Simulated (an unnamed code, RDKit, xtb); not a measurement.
# Isomers of CH8BrNSi2, a sample narrowed down

A sample of isomers of CH8BrNSi2 is drawn. Aim: find which of them has the lowest free energy at 298.15 K, then its properties. The sample is small against all isomers, and the most stable one of this formula need not be in it.

Plan: many cheap relaxations first (GFN2-xTB), then density-functional screening, relaxation at r2SCAN-D4/def2-SVP, vibrations (at GFN2-xTB) and a final energy. The numbers are computed, not measured.

## Step 1: Possible bonding patterns

Isomers were taken from a list of plausible structures; this is a sample, not all of them. That gives 3 candidates.

| label | SMILES | spin |
| --- | --- | --- |
| c497 | C[SiH2]N[SiH2]Br | singlet |
| c654 | CN([SiH3])[SiH2]Br | singlet |
| c934 | C[Si@@H](Br)N[SiH3] | singlet |

Candidates are built by distance geometry, with a force field where one applies, in up to four conformers (letters a to d).

## Step 2: Search with GFN2-xTB

All 10 starts are relaxed the same way. One of them, c497c (taken from a list of positional isomers, embedded by distance geometry and MMFF94), in full:

Input file start.xyz:

```xyz
13
c497c
C     -2.651469     1.172502     1.441348
Br    -0.203375    -2.334481    -1.703419
N     -1.768107    -1.596279     0.920163
Si    -2.853268    -0.409018     0.472489
Si    -0.210047    -1.323548     0.271808
H     -2.718512     1.004192     2.569373
H     -3.482218     1.914272     1.234730
H     -1.703122     1.707543     1.239772
H     -2.753061    -0.159571    -0.944481
H     -4.162443    -0.953174     0.799783
H     -2.084773    -2.448498     0.650315
H      0.760404    -1.982924     1.161758
H      0.132960     0.088340     0.136781
```

On the command line:

```
$ xtb start.xyz --gfn 2 --opt
```

The log of the run (excerpt; [...] marks lines left out):

```text
* xtb version 6.7.1
[...]
          :  # basis functions                  46          :
[...]
          :  # electrons                        32          :
[...]
          :  Hamiltonian                  GFN2-xTB          :
[...]
          :  net charge                          0          :
          :  unpaired electrons                  0          :
[...]
   *** convergence criteria satisfied after 16 iterations ***
[...]
   *** GEOMETRY OPTIMIZATION CONVERGED AFTER 63 ITERATIONS ***
[...]
   *** convergence criteria satisfied after 3 iterations ***
[...]
         ::                     SUMMARY                     ::
         :::::::::::::::::::::::::::::::::::::::::::::::::::::
         :: total energy             -16.783364006033 Eh    ::
         :: gradient norm              0.000349436042 Eh/a0 ::
         :: HOMO-LUMO gap              5.330559179243 eV    ::
         ::.................................................::
         :: SCC energy               -16.943583244910 Eh    ::
         :: -> isotropic ES            0.048021104135 Eh    ::
         :: -> anisotropic ES         -0.003290996576 Eh    ::
         :: -> anisotropic XC         -0.016468694504 Eh    ::
         :: -> dispersion             -0.010734466650 Eh    ::
         :: repulsion energy           0.160219238877 Eh    ::
         :: add. restraining           0.000000000000 Eh    ::
         :: total charge               0.000000000000 e     ::
         :::::::::::::::::::::::::::::::::::::::::::::::::::::
[...]
        16        2.0000           -0.3966451             -10.7933 (HOMO)
        17                         -0.2007507              -5.4627 (LUMO)
[...]
     #   Z          covCN         q      C6AA      α(0)
     1   6          3.651    -0.204    24.893     7.166
     2  35          0.830    -0.229   191.177    22.293
     3   7          2.501    -0.457    32.057     8.408
     4  14          3.608     0.508    97.772    18.985
     5  14          3.568     0.535    97.771    19.023
     6   1          0.925     0.031     2.567     2.505
     7   1          0.925     0.026     2.651     2.546
     8   1          0.925     0.041     2.439     2.442
     9   1          0.918    -0.081     4.935     3.474
    10   1          0.918    -0.107     5.822     3.774
    11   1          0.863     0.137     1.491     1.913
    12   1          0.921    -0.105     5.758     3.753
    13   1          0.920    -0.095     5.400     3.634
[...]
     #   Z sym  total        # sym  WBO       # sym  WBO       # sym  WBO
 ---------------------------------------------------------------------------
     1   6      3.981 --     7      0.994     6      0.985     8      0.985
                             4      0.918
     2  35      1.186 --     5      1.076
     3   7      3.270 --     5      1.108     4      0.990    11      0.973
     4  14      3.710 --     3      0.990     1      0.918     9      0.884
                            10      0.880
     5  14      3.952 --     3      1.108     2      1.076    12      0.874
                            13      0.874
     6   1      0.999 --     1      0.985
     7   1      0.999 --     1      0.994
     8   1      0.998 --     1      0.985
     9   1      0.993 --     4      0.884
    10   1      0.989 --     4      0.880
[...]
molecular dipole:
                 x           y           z       tot (Debye)
 q only:       -0.433      -0.264       0.565
   full:       -0.635      -0.931       2.026       5.892
molecular quadrupole (traceless):
[...]
          | TOTAL ENERGY              -16.783364006033 Eh   |
          | GRADIENT NORM               0.000349436042 Eh/α |
          | HOMO-LUMO GAP               5.330559179243 eV   |
           -------------------------------------------------
[...]
```

## Step 3: What the search left

10 of the 10 relaxations converged; 1 ended on a minimum already found. 9 distinct structures remain:

| label | start | SMILES after | spin | energy (kcal/mol) |
| --- | --- | --- | --- | --- |
| c654b | drawn | CN([SiH3])[SiH2]Br | singlet | 0.0 |
| c654a | drawn | CN([SiH3])[SiH2]Br | singlet | 0.3 |
| c497c | drawn | C[SiH2]N[SiH2]Br | singlet | 2.7 |
| c497a | drawn | C[SiH2]N[SiH2]Br | singlet | 2.9 |
| c497d | drawn | C[SiH2]N[SiH2]Br | singlet | 3.0 |
| c497b | drawn | C[SiH2]N[SiH2]Br | singlet | 3.3 |
| c934b | drawn | C[Si@@H](Br)N[SiH3] | singlet | 4.0 |
| c934c | drawn | C[Si@@H](Br)N[SiH3] | singlet | 4.3 |
| c934a | drawn | C[Si@@H](Br)N[SiH3] | singlet | 4.4 |

## Step 4: Second filter: single points

A choice of the minima (the low ones first, few conformers of a pattern, up to a cap) and the lowest that fell apart get a single point at r2SCAN-D4/def2-SVP on the tight-binding geometry, and one at HF/STO-3G for comparison. The lowest singlets are also tried as triplets at the same geometry (label ending in t). Within 40 kcal/mol but not screened, among others: c497d, c497b, c934a. The first, c654b:

Input file input.yaml:

```yaml
basis:
  gaussian:
    orbitals: def2-SVP
crystal:
  periodic: [false, false, false]
  atoms:
    - {symbol: C, position_ang: [-2.116404, -1.462051, -0.239483]}
    - {symbol: Br, position_ang: [1.340163, -1.933303, -1.507316]}
    - {symbol: "N", position_ang: [-0.980664, -1.050933, 0.562562]}
    - {symbol: Si, position_ang: [-0.902898, -1.676129, 2.185828]}
    - {symbol: Si, position_ang: [0.346709, -0.370230, -0.293077]}
    - {symbol: H, position_ang: [-1.920726, -2.406770, -0.755653]}
    - {symbol: H, position_ang: [-2.347234, -0.705405, -0.990709]}
    - {symbol: H, position_ang: [-2.991510, -1.596173, 0.393707]}
    - {symbol: H, position_ang: [-2.213548, -1.395235, 2.770674]}
    - {symbol: H, position_ang: [-0.628384, -3.115724, 2.175701]}
    - {symbol: H, position_ang: [0.174049, -0.934640, 2.833194]}
    - {symbol: H, position_ang: [1.340202, 0.101630, 0.647342]}
    - {symbol: H, position_ang: [-0.157051, 0.597165, -1.256705]}
hamiltonian:
  xc: r2scan
  dispersion: d4
magnetization:
  spin_polarized: false
scf:
  lower_state_search: off
output: {orbitals: {seedname: orbitals}}
```

On the command line:

```
$ dft run input.yaml --threads 2 --pin off --max-ram 5220MiB --events-out events.jsonl --progress --plain --runs-dir runs
```

The log of the run (excerpt; [...] marks lines left out):

```text
Warning: RAYON_NUM_THREADS=2 ignored (pool sized by the plan → 2); use --threads N
Functional definition: r2SCAN
  name "r2SCAN"
[...]
1531 factors; their error is unknown
[...]
mean field -88442.39212994 eV, -3250.1979623687 hartree, gradient 9.0e-6 eV, S^2 0.000000; 0 other end points of the search recorded, 0 dependent functions left out
reference -88442.39214094 eV, -3250.1979627729 hartree; 42, 42 occupied and 94, 94 virtual orbitals, 1531 factors
Total energy: -88442.48440538 eV, -3250.2013534287 hartree
Checks for a lower state left out: stability, starts, cluster_reference, orbital_swaps, neighbouring_geometries, increment
```

Wall time 2.8 s (2 threads of Arm Neoverse V2, shared host); peak memory 0.19 GiB.

Relative energies in kcal/mol, each column from its lowest structure that stays in one piece:

| label | SMILES | spin | GFN2-xTB | HF/STO-3G | r2SCAN-D4/def2-SVP |
| --- | --- | --- | --- | --- | --- |
| c934b | C[Si@@H](Br)N[SiH3] | singlet | 4.0 | 0.0 | 0.0 |
| c934c | C[Si@@H](Br)N[SiH3] | singlet | 4.3 | 1.1 | 0.3 |
| c497c | C[SiH2]N[SiH2]Br | singlet | 2.7 | 1.1 | 0.9 |
| c497a | C[SiH2]N[SiH2]Br | singlet | 2.9 | 2.9 | 2.7 |
| c654b | CN([SiH3])[SiH2]Br | singlet | 0.0 | 14.4 | 18.9 |
| c654a | CN([SiH3])[SiH2]Br | singlet | 0.3 | 15.7 | 19.9 |
| c934bt | C[Si@@H](Br)N[SiH3] | triplet | – | – | 136.9 |
| c497ct | C[SiH2]N[SiH2]Br | triplet | – | – | 140.7 |

Measured from c934b, GFN2-xTB misplaces c654a by 24 kcal/mol against r2SCAN-D4/def2-SVP, so minima dropped on its energies alone could hide the lowest isomer.

## Step 5: Relaxing the best candidates

3 candidates are relaxed at r2SCAN-D4/def2-SVP (chosen among the lowest in one piece, one conformer a pattern). The first, c934b:

Input file input.yaml:

```yaml
crystal:
  periodic: [false, false, false]
  atoms:
    - {symbol: C, position_ang: [-0.828162, -0.683736, -1.375853]}
    - {symbol: Br, position_ang: [0.127209, -2.284733, 1.395025]}
    - {symbol: "N", position_ang: [-1.012123, 0.698132, 1.226637]}
    - {symbol: Si, position_ang: [-1.254948, -0.817625, 0.456304]}
    - {symbol: Si, position_ang: [-1.086443, 1.062307, 2.928682]}
    - {symbol: H, position_ang: [-1.481612, 0.021884, -1.879676]}
    - {symbol: H, position_ang: [0.198151, -0.358394, -1.526537]}
    - {symbol: H, position_ang: [-0.941796, -1.646591, -1.864451]}
    - {symbol: H, position_ang: [-2.581869, -1.358608, 0.724924]}
    - {symbol: H, position_ang: [-0.817755, 1.473127, 0.617248]}
    - {symbol: H, position_ang: [-1.002335, 2.518755, 2.985807]}
    - {symbol: H, position_ang: [-2.364431, 0.548896, 3.424140]}
    - {symbol: H, position_ang: [0.028238, 0.408556, 3.611167]}
basis:
  gaussian: {orbitals: def2-SVP}
scf: {lower_state_search: off}
relax: {f_tol: 0.006}
hamiltonian: {xc: r2scan, dispersion: d4}
```

On the command line:

```
$ dft run input.yaml --threads 2 --pin off --max-ram 5220MiB --events-out events.jsonl --progress --plain --runs-dir runs
```

The log of the run (excerpt; [...] marks lines left out):

```text
Warning: RAYON_NUM_THREADS=2 ignored (pool sized by the plan → 2); use --threads N
[...]
Functional definition: r2SCAN
  name "r2SCAN"
[...]
1531 factors; their error is unknown
[...]
mean field -88443.21616346 eV, -3250.2282450421 hartree, gradient 7.4e-6 eV, S^2 0.000000; 0 other end points of the search recorded, 0 dependent functions left out
[...]
reference -88443.21617480 eV, -3250.2282454589 hartree; 42, 42 occupied and 94, 94 virtual orbitals, 1531 factors
relax step   1: F+E_penalty+E_count = -88443.30411708 eV  Δ(F+E_penalty+E_count) = +0.000e0 eV  max|allowed force component| = 7.629e-1 eV/Å  Δτ_max = 0.0000 Å  (16 SCF iters, accepted)
[...]
relax step   4: F+E_penalty+E_count = -88443.43891102 eV  Δ(F+E_penalty+E_count) = -7.248e-3 eV  max|allowed force component| = 2.690e-1 eV/Å  Δτ_max = 0.0886 Å  (19 SCF iters, accepted)
[...]
Atom 4 at    -1.183697     1.130306     2.878806 Å, force    -0.000522     0.000701    -0.000591 eV/Å
Atom 5 at    -1.624259     0.131841    -1.765658 Å, force    -0.000793     0.000753     0.000194 eV/Å
Atom 6 at     0.081438    -0.395674    -1.654300 Å, force     0.000583     0.001013     0.000199 eV/Å
Atom 7 at    -1.200109    -1.601073    -1.903845 Å, force    -0.000058    -0.000400    -0.000183 eV/Å
Atom 8 at    -2.503224    -1.249493     0.885292 Å, force     0.000388     0.000104    -0.000693 eV/Å
Atom 9 at     0.023435     1.157022     0.835945 Å, force    -0.000249    -0.000960    -0.001264 eV/Å
Atom 10 at    -1.492368     2.592084     2.894634 Å, force     0.000329    -0.000305     0.000463 eV/Å
Atom 11 at    -2.393425     0.348307     3.260181 Å, force     0.000654    -0.000646     0.000376 eV/Å
Atom 12 at    -0.104484     0.883965     3.884718 Å, force    -0.000363     0.000389    -0.000790 eV/Å
Dipole moment:    -0.048211     0.416343    -0.302946 e Å
Checks for a lower state left out: stability, starts, cluster_reference, orbital_swaps, neighbouring_geometries, increment
```

Run time: 49 s. Hardware: 2 threads of Arm Neoverse V2, shared host; peak memory 0.2 GiB.

Energy change by step (eV): 0.0000, -0.1145, -0.1275, -0.1348, -0.1419, -0.1539, -0.1670, -0.1702, -0.1736, -0.1765, -0.1774, -0.1776, -0.1777, -0.1778, -0.1778.

After the run. Bond lengths: C1–Si4 1.863 Å, Br2–Si4 2.262 Å, N3–Si4 1.730 Å, N3–Si5 1.751 Å, C1–H6 1.102 Å, C1–H7 1.102 Å, C1–H8 1.101 Å, Si4–H9 1.486 Å, N3–H10 1.020 Å, Si5–H11 1.494 Å, Si5–H12 1.490 Å, Si5–H13 1.496 Å. Some angles: C1–Si4–Br2 107.0°, C1–Si4–N3 110.5°, Br2–Si4–N3 112.1°, Si4–N3–Si5 128.0°, C1–Si4–H9 113.9°, Br2–Si4–H9 105.5°, N3–Si4–H9 107.9°, Si4–C1–H6 110.5°, Si4–C1–H7 110.8°, Si4–C1–H8 110.7°.

(Part 1 of 2 ends here.)
